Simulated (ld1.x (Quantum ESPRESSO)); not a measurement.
# Pseudopotential generation for cerium: PAW, PBE, part 2 of 2

Task: generate the file, and judge it by its errors in other configurations, its logarithmic derivatives, its ghosts and its cutoff.

ld1.x (Quantum ESPRESSO) 7.5; PBE, scalar-relativistic. The steps go on from the part before.

## 3. Configuration tests

Contents of Ce.test.in:

```
 &input
   title='Ce', zed=58., rel=1, dft='PBE', iswitch=2,
   config='[Xe] 4f1 5d1 6s2 6p0'
 /
 &test
   file_pseudo='Ce.UPF', nconf=8,
   configts(1)='4f1 5s2 5p6 5d1 6s2 6p0',
   configts(2)='4f1 5s2 5p6 5d1 6s1 6p0',
   configts(3)='4f1 5s2 5p6 5d1 6s0 6p0',
   configts(4)='4f1 5s2 5p6 5d0 6s0 6p0',
   configts(5)='4f1 5s2 5p6 5d1 6s1.5 6p0',
   configts(6)='4f1 5s2 5p6 5d1.5 6s1.5 6p0',
   configts(7)='4f1 5s2 5p6 5d1 6s0 6p1',
   configts(8)='4f2 5s2 5p6 5d1 6s0 6p0'
 /
```

Command:

```bash
$ ld1.x < Ce.test.in > Ce.test.out
```

Ce.test.out, the pseudopotential blocks:

```text
     ---------------------- Testing the pseudopotential ----------------------

     Ce
     scalar relativistic calculation

     atomic number is 58.00   valence charge is 12.00
     dft =SLA  PW   PBX  PBC   lsd =0 sic =0 latt =0  beta=0.20 tr2=1.0E-14
     mesh =1255 r(mesh) = 100.94310 xmin = -7.00 dx = 0.01250

     n l     nl             e AE (Ry)        e PS (Ry)    De AE-PS (Ry)
     4 3     4F   1( 1.00)       -0.39554       -0.39550       -0.00005
     1 0     5S   1( 2.00)       -2.98328       -2.98326       -0.00002
     2 1     5P   1( 6.00)       -1.70700       -1.70698       -0.00001
     3 2     5D   1( 1.00)       -0.22482       -0.22482       -0.00000
     2 0     6S   1( 2.00)       -0.27522       -0.27521       -0.00000
     3 1     6P   1( 0.00)       -0.09909       -0.09909       -0.00000

     eps = 5.1E-15  iter = 15

     Etot =  -17720.920199 Ry,   -8860.460100 Ha, -241105.402089 eV
     Etotps =  -481.606134 Ry,    -240.803067 Ha,   -6552.585265 eV

     Ekin =     138.419551 Ry,      69.209775 Ha,    1883.293933 eV
     Encl =    -264.567589 Ry,    -132.283795 Ha,   -3599.625428 eV
     Ehrt =      62.938646 Ry,      31.469323 Ha,     856.323900 eV
     Ecxc =    -418.396742 Ry,    -209.198371 Ha,   -5692.577670 eV

     ---------------------- End of pseudopotential test ----------------------

     ---------------------- Testing the pseudopotential ----------------------

     Ce
     [...]
     n l     nl             e AE (Ry)        e PS (Ry)    De AE-PS (Ry)
     4 3     4F   1( 1.00)       -0.82941       -0.83466        0.00525  !
     1 0     5S   1( 2.00)       -3.41721       -3.41741        0.00020
     2 1     5P   1( 6.00)       -2.13984       -2.13961       -0.00023
     3 2     5D   1( 1.00)       -0.62936       -0.62860       -0.00076
     2 0     6S   1( 1.00)       -0.62399       -0.62470        0.00070
     3 1     6P   1( 0.00)       -0.40113       -0.40119        0.00005

     eps = 6.6E-16  iter = 18

     Etot =  -17720.474066 Ry,   -8860.237033 Ha, -241099.332135 eV
     Etotps =  -481.159622 Ry,    -240.579811 Ha,   -6546.510162 eV
     dEtot_ae =       0.446133 Ry
     dEtot_ps =       0.446512 Ry,   Delta E=      -0.000378 Ry

     [...]
     ---------------------- End of pseudopotential test ----------------------

     ---------------------- Testing the pseudopotential ----------------------

     Ce
     [...]
     n l     nl             e AE (Ry)        e PS (Ry)    De AE-PS (Ry)
     4 3     4F   1( 1.00)       -1.33614       -1.35598        0.01984  !
     1 0     5S   1( 2.00)       -3.92280       -3.92392        0.00112
     2 1     5P   1( 6.00)       -2.64115       -2.64193        0.00078
     3 2     5D   1( 1.00)       -1.09179       -1.09066       -0.00113
     2 0     6S   1( 0.00)       -1.01157       -1.01422        0.00265
     3 1     6P   1( 0.00)       -0.74086       -0.74186        0.00100

     eps = 7.8E-15  iter = 14

     Etot =  -17719.659619 Ry,   -8859.829810 Ha, -241088.251027 eV
     Etotps =  -480.343542 Ry,    -240.171771 Ha,   -6535.406825 eV
     dEtot_ae =       1.260580 Ry
     dEtot_ps =       1.262592 Ry,   Delta E=      -0.002012 Ry

     [...]
     ---------------------- End of pseudopotential test ----------------------

     ---------------------- Testing the pseudopotential ----------------------

     Ce
     [...]
     n l     nl             e AE (Ry)        e PS (Ry)    De AE-PS (Ry)
     4 3     4F   1( 1.00)       -2.10539       -2.11859        0.01320  !
     1 0     5S   1( 2.00)       -4.67952       -4.67937       -0.00016
     2 1     5P   1( 6.00)       -3.37517       -3.37514       -0.00003
     3 2     5D   1( 0.00)       -1.73911       -1.73795       -0.00115
     2 0     6S   1( 0.00)       -1.51986       -1.52189        0.00204
     3 1     6P   1( 0.00)       -1.18253       -1.18517        0.00264

     eps = 2.6E-15  iter = 28

     Etot =  -17718.250004 Ry,   -8859.125002 Ha, -241069.072228 eV
     Etotps =  -478.934949 Ry,    -239.467475 Ha,   -6516.241942 eV
     dEtot_ae =       2.670196 Ry
     dEtot_ps =       2.671185 Ry,   Delta E=      -0.000989 Ry

     [...]
     ---------------------- End of pseudopotential test ----------------------

     ---------------------- Testing the pseudopotential ----------------------

     Ce
     [...]
     n l     nl             e AE (Ry)        e PS (Ry)    De AE-PS (Ry)
     4 3     4F   1( 1.00)       -0.60249       -0.60406        0.00157
     1 0     5S   1( 2.00)       -3.19035       -3.19028       -0.00007
     2 1     5P   1( 6.00)       -1.91382       -1.91356       -0.00026
     3 2     5D   1( 1.00)       -0.41909       -0.41866       -0.00043
     2 0     6S   1( 1.50)       -0.44456       -0.44481        0.00025
     3 1     6P   1( 0.00)       -0.24457       -0.24453       -0.00004

     eps = 8.0E-15  iter = 13

     Etot =  -17720.740769 Ry,   -8860.370385 Ha, -241102.960819 eV
     Etotps =  -481.426609 Ry,    -240.713304 Ha,   -6550.142697 eV
     dEtot_ae =       0.179430 Ry
     dEtot_ps =       0.179525 Ry,   Delta E=      -0.000095 Ry

     [...]
     ---------------------- End of pseudopotential test ----------------------

     ---------------------- Testing the pseudopotential ----------------------

     Ce
     [...]
     n l     nl             e AE (Ry)        e PS (Ry)    De AE-PS (Ry)
     4 3     4F   1( 1.00)       -0.33349       -0.34037        0.00688  !
     1 0     5S   1( 2.00)       -2.92151       -2.92181        0.00029
     2 1     5P   1( 6.00)       -1.64998       -1.64968       -0.00031
     3 2     5D   1( 1.50)       -0.18793       -0.18699       -0.00094
     2 0     6S   1( 1.50)       -0.25409       -0.25458        0.00049
     3 1     6P   1( 0.00)       -0.08762       -0.08754       -0.00008

     eps = 3.0E-15  iter = 23

     Etot =  -17720.891045 Ry,   -8860.445522 Ha, -241105.005422 eV
     Etotps =  -481.576485 Ry,    -240.788242 Ha,   -6552.181865 eV
     dEtot_ae =       0.029154 Ry
     dEtot_ps =       0.029649 Ry,   Delta E=      -0.000495 Ry

     [...]
     ---------------------- End of pseudopotential test ----------------------

     ---------------------- Testing the pseudopotential ----------------------

     Ce
     [...]
     n l     nl             e AE (Ry)        e PS (Ry)    De AE-PS (Ry)
     4 3     4F   1( 1.00)       -0.90844       -0.92440        0.01596  !
     1 0     5S   1( 2.00)       -3.49672       -3.49738        0.00067
     2 1     5P   1( 6.00)       -2.21728       -2.21739        0.00011
     3 2     5D   1( 1.00)       -0.69102       -0.68969       -0.00133
     2 0     6S   1( 0.00)       -0.66764       -0.66916        0.00152
     3 1     6P   1( 1.00)       -0.44238       -0.44268        0.00029

     eps = 7.2E-15  iter = 17

     Etot =  -17720.249884 Ry,   -8860.124942 Ha, -241096.281981 eV
     Etotps =  -480.934496 Ry,    -240.467248 Ha,   -6543.447163 eV
     dEtot_ae =       0.670316 Ry
     dEtot_ps =       0.671638 Ry,   Delta E=      -0.001322 Ry

     [...]
     ---------------------- End of pseudopotential test ----------------------
```

1 test gave no usable energy difference (4f2 5s2 5p6 5d1 6s0 6p0); the test run stopped with "negative rho".

Excitation and ionisation energies from 4f1 5s2 5p6 5d1 6s2 6p0, with the error of the potential.

```tsv
valence configuration	charge	ΔE all-electron (eV)	error AE − PS (meV)
4f1 5s2 5p6 5d1 6s1 6p0	+1	6.070	-5.1
4f1 5s2 5p6 5d1 6s0 6p0	+2	17.151	-27
4f1 5s2 5p6 5d0 6s0 6p0	+3	36.330	-13
4f1 5s2 5p6 5d1 6s1.5 6p0	+0.5	2.441	-1.3
4f1 5s2 5p6 5d1.5 6s1.5 6p0	0	0.397	-6.7
4f1 5s2 5p6 5d1 6s0 6p1	+1	9.120	-18
```

## 4. Does it scatter like the atom?

Taken from the files of the generation run. The phase is arctan(r·u′/u) with u = r·R, unwrapped, with energies in Ry. A pole is an energy at which the radial function vanishes at the test radius. The pseudo phase is shifted by a multiple of π to meet the all-electron one at the reference energy. Levels narrower than the energy grid can be missing from the poles. Left out: p, where the overlap operator is not positive , so their phases aren't trusted. The last column is the largest difference on the grid between −1 and +1 Ry.

| channel | radius (bohr) | reference (Ry) | poles AE | poles PS | window around the reference with phases within 0.05 rad (Ry) | largest difference near zero (rad) |
| --- | --- | --- | --- | --- | --- | --- |
| s | 2.92 | -0.28 | -2.87, 3.23 | -3.74, -2.87, 3.42 | above -3.7 | 0.011 |
| d | 2.92 | -0.22 | 0.72 | 0.72 | below 2.6 | 0.000 |
| f | 2.92 | -0.40 | -0.34, 3.46 | -0.34, 3.45 | the whole range | 0.000 |

Phases (rad) along the scan:

| E (Ry) | s AE | s PS | d AE | d PS |
| --- | --- | --- | --- | --- |
| -5.00 | 1.390 | 4.530 | 1.411 | 1.411 |
| -4.48 | 1.371 | 4.511 | 1.401 | 1.401 |
| -3.96 | 1.340 | 4.474 | 1.389 | 1.389 |
| -3.44 | 1.250 | 1.257 | 1.373 | 1.373 |
| -2.92 | -1.504 | -1.504 | 1.353 | 1.353 |
| -2.40 | -1.740 | -1.738 | 1.324 | 1.324 |
| -1.88 | -1.804 | -1.803 | 1.279 | 1.279 |
| -1.36 | -1.868 | -1.867 | 1.196 | 1.196 |
| -0.84 | -1.967 | -1.966 | 0.972 | 0.972 |
| -0.32 | -2.170 | -2.170 | -0.276 | -0.276 |
| 0.20 | -2.769 | -2.766 | -1.359 | -1.359 |
| 0.72 | -3.902 | -3.891 | -1.571 | -1.571 |
| 1.24 | -4.368 | -4.359 | -1.674 | -1.675 |
| 1.76 | -4.537 | -4.528 | -1.763 | -1.767 |
| 2.28 | -4.623 | -4.614 | -1.886 | -1.901 |
| 2.80 | -4.678 | -4.667 | -2.149 | -2.247 |
| 3.32 | -4.719 | -4.706 | -3.071 | -3.604 |
| 3.84 | -4.754 | -4.738 | -4.135 | -4.368 |
| 4.36 | -4.789 | -4.766 | -4.434 | -4.566 |
| 4.88 | -4.827 | -4.795 | -4.553 | -4.662 |

## 5. Plane-wave convergence, by spherical Bessel functions

A separate test, outside the generator: the pseudo-atom's Hamiltonian at the reference potential is diagonalised in spherical Bessel functions j_l(qr) that vanish at 20 bohr, with q² up to the cutoff.

No cutoffs are read. The overlap operator is not positive in p (lowest eigenvalue -0.092), so the test is not defined there. Ghost test: ghost state, bound below the all-electron valence or empty levels of the same l: s at -51.1 eV (p not tested).

## 6. Summary of results

What follows sums up all 2 parts.

| quantity | value |
| --- | --- |
| cutoffs | not determined |
| bound ghosts | s at -51.11 eV |
| largest test error (AE − PS) | -27 meV, for 4f1 5s2 5p6 5d1 6s0 6p0 (1 test unsolved) |
| largest phase difference near zero energy, channels read | 0.011 rad |
| lowest eigenvalue of the overlap (Bessel basis) | -0.092 (p) |
| density cutoff estimated by the generator | 197 Ry |

A bound ghost (s) makes it unfit for use: electrons can fall into a state that the atom doesn't have. The overlap operator is not positive definite in p, so a plane-wave run would break down once the basis is large enough. The worst unpolarised test, 4f1 5s2 5p6 5d1 6s0 6p0, is off by 27 meV on 17.2 eV; by total energies transferability rates as fair where solved. No cutoffs are read. Near zero energy the phases of the channels with partial waves that could be evaluated agree within 0.011 rad. The pseudo curves have a pole with no partner nearby in the atom's: s at -3.74 Ry. These are tests on the free atom; a crystal test is still owed.

Time and hardware: the calculation behind this took 2.6 s on one thread of Arm Neoverse V2. The machine was shared with other jobs.
